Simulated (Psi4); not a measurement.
**Si2NH5F (SMILES F[SiH2]N[SiH2]): UHF/STO-3G**

What is the vertical ionisation energy of Si2NH5F at UHF/STO-3G? 

Program for the calculation: Psi4 1.11.

2 further runs of the same task are left out: 2 set aside as unsound or not needed. Runs told in other sessions of the task aren't counted.

## (1) The system as given

The species is Si2NH5F (9 atoms), meant as a doublet with charge 0. As SMILES, `F[SiH2]N[SiH2]`. The coordinates come from a PBE0-D4/def2-TZVP relaxation. This is one conformer, not always the lowest.

Bond lengths: F1–Si2 1.600 Å, Si2–N3 1.712 Å, N3–Si4 1.736 Å, Si2–H5 1.480 Å, Si2–H6 1.477 Å, N3–H7 1.012 Å, Si4–H8 1.489 Å, Si4–H9 1.494 Å. Some angles: F1–Si2–N3 112.4°, Si2–N3–Si4 128.4°, F1–Si2–H5 106.1°, F1–Si2–H6 106.9°, N3–Si2–H5 109.2°, N3–Si2–H6 108.5°, Si2–N3–H7 115.7°, Si4–N3–H7 115.2°, N3–Si4–H8 106.6°, N3–Si4–H9 109.5°.

## (2) Energy and gradient at UHF/STO-3G

Input file job.in:

```
memory 2200 mb

molecule system {
  0 2
  F     -1.778200     1.208900    -1.181800
  Si    -0.288000     1.123600    -0.604900
  N      0.241500    -0.491400    -0.403000
  Si     0.023600    -1.533600     0.967900
  H      0.576300     1.799100    -1.598800
  H     -0.302800     1.779800     0.718800
  H      0.600400    -0.942200    -1.234500
  H     -0.246300    -0.650000     2.136200
  H      1.261800    -2.340700     1.182700
  units angstrom
  symmetry c1
}

set {
  reference     uhf
  puream        true
  e_convergence 1e-09
  d_convergence 1e-08
  scf_type      pk
  maxiter       100
}

gradient('scf/STO-3G')
```

Command:

```
$ psi4 -n 1 job.in job.out
```

job.out:

```text
[...]
  Running in c1 symmetry.
[...]
  Nuclear repulsion =  217.045251544568430
[...]
  Multiplicity = 2
[...]
  Nalpha       = 25
  Nbeta        = 24
[...]
    Number of basis functions: 33
[...]
   @UHF iter   1:  -725.83562851520799   -2.93778e+00   7.68254e-03 ADIIS/DIIS
[...]
   @UHF iter  13:  -725.89607826628617   -1.13687e-12   6.42763e-09 DIIS
[...]
   @S^2 Observed:                7.516306758E-01
[...]
    Orbital Energies [Eh]
    ---------------------
    Alpha Occupied:
       1A    -68.031721     2A    -67.931699     3A    -25.805467
       4A    -15.196023     5A     -6.008240     6A     -5.927592
       7A     -4.034631     8A     -4.033593     9A     -4.033366
      10A     -3.962690    11A     -3.946782    12A     -3.946353
      13A     -1.423938    14A     -1.040996    15A     -0.676360
      16A     -0.647933    17A     -0.530784    18A     -0.486219
      19A     -0.465817    20A     -0.444382    21A     -0.413085
      22A     -0.382701    23A     -0.372971    24A     -0.346497
      25A     -0.205233
    Alpha Virtual:
[...]
  @UHF Final Energy:  -725.89607826628617
   => Energetics <=
    Nuclear Repulsion Energy =            217.0452515445684298
    One-Electron Energy =               -1445.7412077598858104
    Two-Electron Energy =                 502.7998779490312700
    Total Energy =                       -725.8960782662861675
  UHF NO Occupations:
  HONO-2 :   23  A 1.9999472
  HONO-1 :   24  A 1.9992913
  HONO-0 :   25  A 1.0000000
  LUNO+0 :   26  A 0.0007087
  LUNO+1 :   27  A 0.0000528
[...]
 Multipole Moments:
 ------------------------------------------------------------------------------------
     Multipole            Electronic (a.u.)      Nuclear  (a.u.)        Total (a.u.)
 ------------------------------------------------------------------------------------
 L = 1.  Multiply by 2.5417464519 to convert [e a0] to [Debye]
 Dipole X            :         -4.7084523            4.8875406            0.1790883
 Dipole Y            :          1.3250988           -1.6512751           -0.3261763
 Dipole Z            :         -2.9554494            2.9265060           -0.0289434
 Magnitude           :                                                    0.3732309
[...]
  -Total Gradient:
     Atom            X                  Y                   Z
    ------   -----------------  -----------------  -----------------
       1        0.012048352509     0.002169304083     0.004054001382
       2       -0.026962723883    -0.021920544040    -0.007653365216
       3        0.002396948040    -0.002836401753    -0.008739962189
       4       -0.010969857191     0.002460909782    -0.020917157709
       5        0.015116943944     0.010812633482    -0.022040220087
       6       -0.002873138219     0.010334306976     0.026470970387
       7       -0.001485472166     0.001574983882     0.003367194243
       8       -0.010201764798     0.017403535431     0.022813445993
       9        0.022930711764    -0.019998727848     0.002645093197
[...]
```

Run time: 1.9 s. Hardware: 1 thread of Intel Xeon 6975P-C (Granite Rapids), shared host; peak memory 0.18 GiB.

## (3) The singlet cation

Input file input.dat:

```
memory 2200 mb

molecule {
  1 1
  F     -3.36031099     2.28448991    -2.23327833
  Si    -0.54424112     2.12329627    -1.14309533
  N      0.45636886    -0.92861142    -0.76155963
  Si     0.04459754    -2.89808398     1.82906592
  H      1.08904917     3.39980627    -3.02129413
  H     -0.57220907     3.36333456     1.35833514
  H      1.13459157    -1.78049995    -2.33286690
  H     -0.46543954    -1.22832198     4.03683295
  H      2.38445642    -4.42328194     2.23497909
  units bohr
  symmetry c1
  no_reorient
  no_com
}

set {
  basis STO-3G
  puream true
  e_convergence 1e-09
  d_convergence 1e-08
  scf_type pk
}

energy_value = gradient("scf")
```

Command:

```
$ psi4 -i input.dat -o output.dat -n 1
```

output.dat:

```text
[...]
  Running in c1 symmetry.
[...]
  Nuclear repulsion =  217.045251755645722
[...]
  Multiplicity = 1
[...]
  Nalpha       = 24
  Nbeta        = 24
[...]
    Number of basis functions: 33
[...]
   @RHF iter   1:  -725.61746729656602   -2.71962e+00   9.37315e-03 DIIS/ADIIS
[...]
   @RHF iter  12:  -725.71864273306221   -3.86535e-12   4.90521e-09 DIIS
[...]
    Orbital Energies [Eh]
    ---------------------
    Doubly Occupied:
       1A    -68.324785     2A    -68.233519     3A    -25.999697
       4A    -15.527704     5A     -6.299608     6A     -6.209145
       7A     -4.323539     8A     -4.323336     9A     -4.322726
      10A     -4.235279    11A     -4.234460    12A     -4.234169
      13A     -1.600065    14A     -1.319209    15A     -0.924020
      16A     -0.879074    17A     -0.768538    18A     -0.702922
      19A     -0.675582    20A     -0.659461    21A     -0.649973
      22A     -0.581980    23A     -0.561851    24A     -0.548298
[...]
  @RHF Final Energy:  -725.71864273306221
   => Energetics <=
    Nuclear Repulsion Energy =            217.0452517556457224
    One-Electron Energy =               -1433.2499085506108258
    Two-Electron Energy =                 490.4860140619029494
    Total Energy =                       -725.7186427330620972
[...]
 Multipole Moments:
 ------------------------------------------------------------------------------------
     Multipole            Electronic (a.u.)      Nuclear  (a.u.)        Total (a.u.)
 ------------------------------------------------------------------------------------
 L = 1.  Multiply by 2.5417464519 to convert [e a0] to [Debye]
 Dipole X            :         30.6569731          -30.4727785            0.1841947
 Dipole Y            :         -4.9260549            2.5441383           -2.3819167
 Dipole Z            :         14.5191994          -13.5508480            0.9683515
 Magnitude           :                                                    2.5778206
[...]
  -Total Gradient:
     Atom            X                  Y                   Z
    ------   -----------------  -----------------  -----------------
       1        0.008256905106     0.011299440493     0.001375497277
       2       -0.000506055218    -0.085602852364     0.003033677048
       3        0.021336392690     0.077256872097    -0.059692605625
       4       -0.077348631638    -0.082815402465     0.013985748043
       5        0.009660999980     0.019519449221    -0.022853836557
       6       -0.005272488874     0.018385160536     0.023641585817
       7       -0.009416604146     0.006960874573     0.011075786475
       8        0.014672656217     0.027048474794     0.019605258440
       9        0.038616825882     0.007947983116     0.009828889081
[...]
```

Wall time 2.2 s (1 thread of Intel Xeon 6975P-C (Granite Rapids), shared host); peak memory 0.18 GiB.

## (4) Summary of results

At UHF/STO-3G:

| quantity | value |
| --- | --- |
| doublet Si2NH5F: total energy | -725.89608 Eh |
| doublet Si2NH5F: dipole moment | 0.95 D |
| doublet Si2NH5F: HOMO energy (highest over α and β) | -5.58 eV |
| doublet Si2NH5F: LUMO energy (lowest over α and β) | 6.47 eV |
| doublet Si2NH5F: ⟨S²⟩ | 0.752 |
| doublet Si2NH5F: largest force on an atom | 1.830 eV/Å |
| singlet cation: total energy | -725.71864 Eh |
| singlet cation: HOMO energy | -14.92 eV |
| singlet cation: LUMO energy | -3.88 eV |
| singlet cation: HOMO–LUMO gap | 11.04 eV |
| singlet cation: largest force on an atom | 5.871 eV/Å |
| vertical ionisation energy (to the singlet cation) | 4.828 eV |

What this shows: Removing an electron at fixed nuclei costs 4.83 eV (466 kJ/mol). The largest force (doublet Si2NH5F) is 1.83 eV/Å: the shape isn't a stationary point for this species at this level. In a minimal basis such a difference can be off by several eV, whatever the method. With no_com the log's rotational constants are taken about the origin, not the centre of mass, so they aren't the molecule's.
